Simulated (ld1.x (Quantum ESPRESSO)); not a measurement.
# Pseudopotential generation for tungsten: PAW, PBEsol, part 2 of 2

Task: generate the file, and judge it by its errors in other configurations, its logarithmic derivatives, its ghosts and its cutoff.

ld1.x (Quantum ESPRESSO) 7.5; PBEsol, scalar-relativistic. Step numbers count through all parts.

## 3. Transferability test

W.test.in reads:

```
 &input
   title='W', zed=74., rel=1, dft='PBESOL', iswitch=2,
   config='[Xe] 4f14 5d4 6s2 6p0'
 /
 &test
   file_pseudo='W.UPF', nconf=8,
   configts(1)='4f14 5s2 5p6 5d4 6s2 6p0',
   configts(2)='4f14 5s2 5p6 5d4 6s1 6p0',
   configts(3)='4f14 5s2 5p6 5d4 6s0 6p0',
   configts(4)='4f14 5s2 5p6 5d3 6s0 6p0',
   configts(5)='4f14 5s2 5p6 5d2 6s0 6p0',
   configts(6)='4f14 5s2 5p6 5d4 6s0 6p2',
   configts(7)='4f14 5s2 5p6 5d4 6s1 6p1',
   configts(8)='4f14 5s2 5p6 5d3 6s2 6p0'
 /
```

Run with:

```sh
$ ld1.x < W.test.in > W.test.out
```

W.test.out, the pseudopotential blocks:

```text
     ---------------------- Testing the pseudopotential ----------------------

     W
     scalar relativistic calculation

     atomic number is 74.00   valence charge is 28.00
     dft =SLA  PW   PSX  PSC   lsd =0 sic =0 latt =0  beta=0.20 tr2=1.0E-14
     mesh =1273 r(mesh) =  99.08072 xmin = -7.00 dx = 0.01250

     n l     nl             e AE (Ry)        e PS (Ry)    De AE-PS (Ry)
     4 3     4F   1(14.00)       -2.44296       -2.44266       -0.00030
     1 0     5S   1( 2.00)       -5.81428       -5.81453        0.00025
     2 1     5P   1( 6.00)       -3.17670       -3.17696        0.00027
     3 2     5D   1( 4.00)       -0.33160       -0.33164        0.00004
     2 0     6S   1( 2.00)       -0.42231       -0.42233        0.00003
     3 1     6P   1( 0.00)       -0.09787       -0.09788        0.00001

     eps = 5.2E-15  iter = 18

     Etot =  -32275.537659 Ry,  -16137.768830 Ha, -439131.060774 eV
     Etotps = -1299.588688 Ry,    -649.794344 Ha,  -17681.804876 eV

     Ekin =    1282.543235 Ry,     641.271618 Ha,   17449.889673 eV
     Encl =   -2643.461934 Ry,   -1321.730967 Ha,  -35966.131859 eV
     Ehrt =     697.208687 Ry,     348.604343 Ha,    9486.007436 eV
     Ecxc =    -635.878676 Ry,    -317.939338 Ha,   -8651.570125 eV
     (Ecc =     -85.889746 Ry,     -42.944873 Ha,   -1168.589529 eV)

     ---------------------- End of pseudopotential test ----------------------

     ---------------------- Testing the pseudopotential ----------------------

     W
     scalar relativistic calculation

     atomic number is 74.00   valence charge is 28.00
     dft =SLA  PW   PSX  PSC   lsd =0 sic =0 latt =0  beta=0.20 tr2=1.0E-14
     mesh =1273 r(mesh) =  99.08072 xmin = -7.00 dx = 0.01250

     n l     nl             e AE (Ry)        e PS (Ry)    De AE-PS (Ry)
     4 3     4F   1(14.00)       -2.99442       -2.99138       -0.00304
     1 0     5S   1( 2.00)       -6.36615       -6.36629        0.00014
     2 1     5P   1( 6.00)       -3.73018       -3.73055        0.00037
     3 2     5D   1( 4.00)       -0.86540       -0.86545        0.00005
     2 0     6S   1( 1.00)       -0.89848       -0.89865        0.00018
     3 1     6P   1( 0.00)       -0.49824       -0.49826        0.00002

     eps = 9.6E-15  iter = 18

     Etot =  -32274.881712 Ry,  -16137.440856 Ha, -439122.136149 eV
     Etotps = -1298.932400 Ry,    -649.466200 Ha,  -17672.875623 eV
     dEtot_ae =       0.655948 Ry
     dEtot_ps =       0.656288 Ry,   Delta E=      -0.000340 Ry

     Ekin =    1282.368786 Ry,     641.184393 Ha,   17447.516170 eV
     Encl =   -2627.921290 Ry,   -1313.960645 Ha,  -35754.690623 eV
     Ehrt =     682.138698 Ry,     341.069349 Ha,    9280.969791 eV
     Ecxc =    -635.518594 Ry,    -317.759297 Ha,   -8646.670961 eV
     (Ecc =     -85.889746 Ry,     -42.944873 Ha,   -1168.589529 eV)

     ---------------------- End of pseudopotential test ----------------------

     ---------------------- Testing the pseudopotential ----------------------

     W
     scalar relativistic calculation

     atomic number is 74.00   valence charge is 28.00
     dft =SLA  PW   PSX  PSC   lsd =0 sic =0 latt =0  beta=0.20 tr2=1.0E-14
     mesh =1273 r(mesh) =  99.08072 xmin = -7.00 dx = 0.01250

     n l     nl             e AE (Ry)        e PS (Ry)    De AE-PS (Ry)
     4 3     4F   1(14.00)       -3.62544       -3.61900       -0.00644  !
     1 0     5S   1( 2.00)       -6.99639       -6.99603       -0.00037
     2 1     5P   1( 6.00)       -4.36014       -4.36023        0.00009
     3 2     5D   1( 4.00)       -1.46302       -1.46285       -0.00016
     2 0     6S   1( 0.00)       -1.41469       -1.41497        0.00028
     3 1     6P   1( 0.00)       -0.94600       -0.94553       -0.00047

     eps = 5.1E-16  iter = 20

     Etot =  -32273.728137 Ry,  -16136.864069 Ha, -439106.440969 eV
     Etotps = -1297.778195 Ry,    -648.889097 Ha,  -17657.171857 eV
     dEtot_ae =       1.809522 Ry
     dEtot_ps =       1.810493 Ry,   Delta E=      -0.000971 Ry

     Ekin =    1281.732224 Ry,     640.866112 Ha,   17438.855303 eV
     Encl =   -2609.920362 Ry,   -1304.960181 Ha,  -35509.775519 eV
     Ehrt =     665.542365 Ry,     332.771183 Ha,    9055.165185 eV
     Ecxc =    -635.132422 Ry,    -317.566211 Ha,   -8641.416827 eV
     (Ecc =     -85.889746 Ry,     -42.944873 Ha,   -1168.589529 eV)

     ---------------------- End of pseudopotential test ----------------------

     ---------------------- Testing the pseudopotential ----------------------

     W
     scalar relativistic calculation

     atomic number is 74.00   valence charge is 28.00
     dft =SLA  PW   PSX  PSC   lsd =0 sic =0 latt =0  beta=0.20 tr2=1.0E-14
     mesh =1273 r(mesh) =  99.08072 xmin = -7.00 dx = 0.01250

     n l     nl             e AE (Ry)        e PS (Ry)    De AE-PS (Ry)
     4 3     4F   1(14.00)       -4.57874       -4.57211       -0.00663  !
     1 0     5S   1( 2.00)       -7.93830       -7.93702       -0.00129
     2 1     5P   1( 6.00)       -5.28153       -5.28075       -0.00079
     3 2     5D   1( 3.00)       -2.28777       -2.28721       -0.00056
     2 0     6S   1( 0.00)       -2.07446       -2.07412       -0.00033
     3 1     6P   1( 0.00)       -1.51670       -1.51274       -0.00395

     eps = 4.7E-15  iter = 18

     Etot =  -32271.861003 Ry,  -16135.930502 Ha, -439081.037319 eV
     Etotps = -1295.911238 Ry,    -647.955619 Ha,  -17631.770620 eV
     dEtot_ae =       3.676656 Ry
     dEtot_ps =       3.677450 Ry,   Delta E=      -0.000794 Ry

     Ekin =    1279.523194 Ry,     639.761597 Ha,   17408.799916 eV
     Encl =   -2582.772516 Ry,   -1291.386258 Ha,  -35140.410260 eV
     Ehrt =     641.652946 Ry,     320.826473 Ha,    8730.133081 eV
     Ecxc =    -634.314862 Ry,    -317.157431 Ha,   -8630.293357 eV
     (Ecc =     -85.889746 Ry,     -42.944873 Ha,   -1168.589529 eV)

     ---------------------- End of pseudopotential test ----------------------

     ---------------------- Testing the pseudopotential ----------------------

     W
     scalar relativistic calculation

     atomic number is 74.00   valence charge is 28.00
     dft =SLA  PW   PSX  PSC   lsd =0 sic =0 latt =0  beta=0.20 tr2=1.0E-14
     mesh =1273 r(mesh) =  99.08072 xmin = -7.00 dx = 0.01250

     n l     nl             e AE (Ry)        e PS (Ry)    De AE-PS (Ry)
     4 3     4F   1(14.00)       -5.64199       -5.64462        0.00263
     1 0     5S   1( 2.00)       -8.98106       -8.98201        0.00095
     2 1     5P   1( 6.00)       -6.29630       -6.29678        0.00048
     3 2     5D   1( 2.00)       -3.19842       -3.20070        0.00228
     2 0     6S   1( 0.00)       -2.79641       -2.79597       -0.00044
     3 1     6P   1( 0.00)       -2.15348       -2.14274       -0.01073  !

     eps = 6.8E-16  iter = 19

     Etot =  -32269.124898 Ry,  -16134.562449 Ha, -439043.810706 eV
     Etotps = -1293.174156 Ry,    -646.587078 Ha,  -17594.530724 eV
     dEtot_ae =       6.412762 Ry
     dEtot_ps =       6.414532 Ry,   Delta E=      -0.001770 Ry

     Ekin =    1274.953226 Ry,     637.476613 Ha,   17346.622344 eV
     Encl =   -2550.663534 Ry,   -1275.331767 Ha,  -34703.545301 eV
     Ehrt =     615.873838 Ry,     307.936919 Ha,    8379.390444 eV
     Ecxc =    -633.337687 Ry,    -316.668843 Ha,   -8616.998211 eV
     (Ecc =     -85.889746 Ry,     -42.944873 Ha,   -1168.589529 eV)

     ---------------------- End of pseudopotential test ----------------------

     ---------------------- Testing the pseudopotential ----------------------

     W
     scalar relativistic calculation

     atomic number is 74.00   valence charge is 28.00
     dft =SLA  PW   PSX  PSC   lsd =0 sic =0 latt =0  beta=0.20 tr2=1.0E-14
     mesh =1273 r(mesh) =  99.08072 xmin = -7.00 dx = 0.01250

     n l     nl             e AE (Ry)        e PS (Ry)    De AE-PS (Ry)
     4 3     4F   1(14.00)       -2.66815       -2.66574       -0.00241
     1 0     5S   1( 2.00)       -6.04018       -6.04132        0.00114
     2 1     5P   1( 6.00)       -3.40245       -3.40371        0.00126
     3 2     5D   1( 4.00)       -0.52764       -0.52812        0.00047
     2 0     6S   1( 0.00)       -0.56339       -0.56378        0.00039
     3 1     6P   1( 2.00)       -0.20261       -0.20274        0.00013

     eps = 1.3E-15  iter = 22

     Etot =  -32274.851296 Ry,  -16137.425648 Ha, -439121.722328 eV
     Etotps = -1298.901940 Ry,    -649.450970 Ha,  -17672.461195 eV
     dEtot_ae =       0.686363 Ry
     dEtot_ps =       0.686748 Ry,   Delta E=      -0.000385 Ry

     Ekin =    1282.370203 Ry,     641.185102 Ha,   17447.535457 eV
     Encl =   -2636.770899 Ry,   -1318.385450 Ha,  -35875.095694 eV
     Ehrt =     691.167792 Ry,     345.583896 Ha,    9403.816874 eV
     Ecxc =    -635.669036 Ry,    -317.834518 Ha,   -8648.717833 eV
     (Ecc =     -85.889746 Ry,     -42.944873 Ha,   -1168.589529 eV)

     ---------------------- End of pseudopotential test ----------------------

     ---------------------- Testing the pseudopotential ----------------------

     W
     scalar relativistic calculation

     atomic number is 74.00   valence charge is 28.00
     dft =SLA  PW   PSX  PSC   lsd =0 sic =0 latt =0  beta=0.20 tr2=1.0E-14
     mesh =1273 r(mesh) =  99.08072 xmin = -7.00 dx = 0.01250

     n l     nl             e AE (Ry)        e PS (Ry)    De AE-PS (Ry)
     4 3     4F   1(14.00)       -2.56093       -2.55917       -0.00176
     1 0     5S   1( 2.00)       -5.93265       -5.93302        0.00036
     2 1     5P   1( 6.00)       -3.29521       -3.29570        0.00048
     3 2     5D   1( 4.00)       -0.43573       -0.43586        0.00013
     2 0     6S   1( 1.00)       -0.49930       -0.49944        0.00014
     3 1     6P   1( 1.00)       -0.15561       -0.15566        0.00005

     eps = 9.8E-15  iter = 16

     Etot =  -32275.203576 Ry,  -16137.601788 Ha, -439126.515339 eV
     Etotps = -1299.254462 Ry,    -649.627231 Ha,  -17677.257503 eV
     dEtot_ae =       0.334083 Ry
     dEtot_ps =       0.334226 Ry,   Delta E=      -0.000142 Ry

     Ekin =    1282.462087 Ry,     641.231043 Ha,   17448.785595 eV
     Encl =   -2639.983273 Ry,   -1319.991636 Ha,  -35918.802261 eV
     Ehrt =     694.027654 Ry,     347.013827 Ha,    9442.727273 eV
     Ecxc =    -635.760930 Ry,    -317.880465 Ha,   -8649.968110 eV
     (Ecc =     -85.889746 Ry,     -42.944873 Ha,   -1168.589529 eV)

     ---------------------- End of pseudopotential test ----------------------

     ---------------------- Testing the pseudopotential ----------------------

     W
     scalar relativistic calculation

     atomic number is 74.00   valence charge is 28.00
     dft =SLA  PW   PSX  PSC   lsd =0 sic =0 latt =0  beta=0.20 tr2=1.0E-14
     mesh =1273 r(mesh) =  99.08072 xmin = -7.00 dx = 0.01250

     n l     nl             e AE (Ry)        e PS (Ry)    De AE-PS (Ry)
     4 3     4F   1(14.00)       -3.19888       -3.19833       -0.00055
     1 0     5S   1( 2.00)       -6.56484       -6.56520        0.00036
     2 1     5P   1( 6.00)       -3.91467       -3.91501        0.00034
     3 2     5D   1( 3.00)       -0.99568       -0.99577        0.00009
     2 0     6S   1( 2.00)       -0.96921       -0.96918       -0.00003
     3 1     6P   1( 0.00)       -0.54250       -0.54216       -0.00034

     eps = 1.9E-15  iter = 18

     Etot =  -32274.885480 Ry,  -16137.442740 Ha, -439122.187418 eV
     Etotps = -1298.936513 Ry,    -649.468256 Ha,  -17672.931581 eV
     dEtot_ae =       0.652180 Ry
     dEtot_ps =       0.652175 Ry,   Delta E=       0.000004 Ry

     Ekin =    1281.973869 Ry,     640.986935 Ha,   17442.143058 eV
     Encl =   -2622.758319 Ry,   -1311.379160 Ha,  -35684.444827 eV
     Ehrt =     677.080858 Ry,     338.540429 Ha,    9212.154373 eV
     Ecxc =    -635.232921 Ry,    -317.616460 Ha,   -8642.784185 eV
     (Ecc =     -85.889746 Ry,     -42.944873 Ha,   -1168.589529 eV)

     ---------------------- End of pseudopotential test ----------------------
```

Energies count from the reference configuration 4f14 5s2 5p6 5d4 6s2 6p0; the error is all-electron less pseudo.

| valence configuration | charge | ΔE all-electron (eV) | error AE − PS (meV) |
| --- | --- | --- | --- |
| 4f14 5s2 5p6 5d4 6s1 6p0 | +1 | 8.925 | -4.6 |
| 4f14 5s2 5p6 5d4 6s0 6p0 | +2 | 24.620 | -13 |
| 4f14 5s2 5p6 5d3 6s0 6p0 | +3 | 50.023 | -11 |
| 4f14 5s2 5p6 5d2 6s0 6p0 | +4 | 87.250 | -24 |
| 4f14 5s2 5p6 5d4 6s0 6p2 | 0 | 9.338 | -5.2 |
| 4f14 5s2 5p6 5d4 6s1 6p1 | 0 | 4.545 | -1.9 |
| 4f14 5s2 5p6 5d3 6s2 6p0 | +1 | 8.873 | +0.1 |

## 4. Logarithmic derivatives

Taken from the files of the generation run. The phase is arctan(r·u′/u) with u = r·R, unwrapped, with energies in Ry. A pole is an energy at which the radial function vanishes at the test radius. The pseudo phase is shifted by a multiple of π to meet the all-electron one at the reference energy. Levels narrower than the energy grid can be missing from the poles. Left out: s, p, where the overlap operator is not positive , so their phases aren't trusted. The last column is the largest difference on the grid between −1 and +1 Ry.

```tsv
channel	radius (bohr)	reference (Ry)	poles AE	poles PS	window around the reference with phases within 0.05 rad (Ry)	largest difference near zero (rad)
d	2.29	-0.33	0.82	-5.30, 0.82	above -5.3	0.001
f	2.29	-2.44	-2.42	-2.42	the whole range	0.000
```

Phases (rad) along the scan:

```
E (Ry)    d AE    d PS    f AE    f PS
 -8.00   1.412   4.554   1.425   1.425
 -7.52   1.407   4.548   1.421   1.421
 -7.04   1.401   4.542   1.417   1.417
 -6.56   1.394   4.536   1.412   1.412
 -6.08   1.387   4.528   1.407   1.407
 -5.60   1.378   4.519   1.401   1.401
 -5.12   1.368   1.369   1.394   1.394
 -4.64   1.356   1.356   1.387   1.387
 -4.16   1.341   1.341   1.378   1.378
 -3.68   1.323   1.323   1.368   1.368
 -3.20   1.300   1.300   1.355   1.354
 -2.72   1.268   1.268   1.329   1.329
 -2.24   1.221   1.220  -1.779  -1.779
 -1.76   1.141   1.141  -1.815  -1.815
 -1.28   0.977   0.977  -1.840  -1.840
 -0.80   0.469   0.468  -1.869  -1.869
 -0.32  -0.820  -0.820  -1.907  -1.907
  0.16  -1.354  -1.353  -1.960  -1.960
  0.64  -1.530  -1.530  -2.040  -2.040
  1.12  -1.623  -1.623  -2.176  -2.176
  1.60  -1.689  -1.689  -2.447  -2.449
  2.08  -1.748  -1.748  -3.047  -3.051
  2.56  -1.811  -1.812  -3.837  -3.841
  3.04  -1.892  -1.893  -4.265  -4.267
  3.52  -2.012  -2.014  -4.463  -4.465
  4.00  -2.227  -2.230  -4.573  -4.574
  4.48  -2.687  -2.691  -4.645  -4.646
  4.96  -3.482  -3.482  -4.698  -4.699
```

## 5. Plane-wave convergence, by spherical Bessel functions

A separate test, outside the generator: the pseudo-atom's Hamiltonian at the reference potential is diagonalised in spherical Bessel functions j_l(qr) that vanish at 20 bohr, with q² up to the cutoff.

No cutoffs are read. The overlap operator is not positive in s, p (lowest eigenvalue -0.301), so the test is not defined there. Ghost test: ghost state, bound below the all-electron valence or empty levels of the same l: d at -69.3 eV (s, p not tested).

## 6. Outcome

This closing draws on all 2 parts.

| quantity | value |
| --- | --- |
| cutoffs | not determined |
| bound ghosts | d at -69.29 eV |
| largest test error (AE − PS) | -24 meV, for 4f14 5s2 5p6 5d2 6s0 6p0 |
| largest phase difference near zero energy, channels read | 0.001 rad |
| lowest eigenvalue of the overlap (Bessel basis) | -0.301 (p) |
| density cutoff estimated by the generator | 1309 Ry |

What this shows: It has a bound ghost (d), a state that the atom doesn't have, and that rules the file out. The overlap operator is not positive definite in s, p, so a plane-wave run would break down once the basis is large enough. The worst unpolarised test, 4f14 5s2 5p6 5d2 6s0 6p0, is off by 24 meV on 87.3 eV; by total energies transferability rates as good. Atomic tests can pass in spite of a ghost, since they solve only for the levels asked. No cutoffs are read. Near zero energy the phases of the channels with partial waves that could be evaluated agree within 0.001 rad. The pseudo curves have a pole with no partner nearby in the atom's: d at -5.30 Ry. All of this concerns the isolated atom, not yet a solid.

The run behind this took 3.1 s of wall time on one thread of Arm Neoverse V1. The machine was shared with other jobs, which can slow a run.
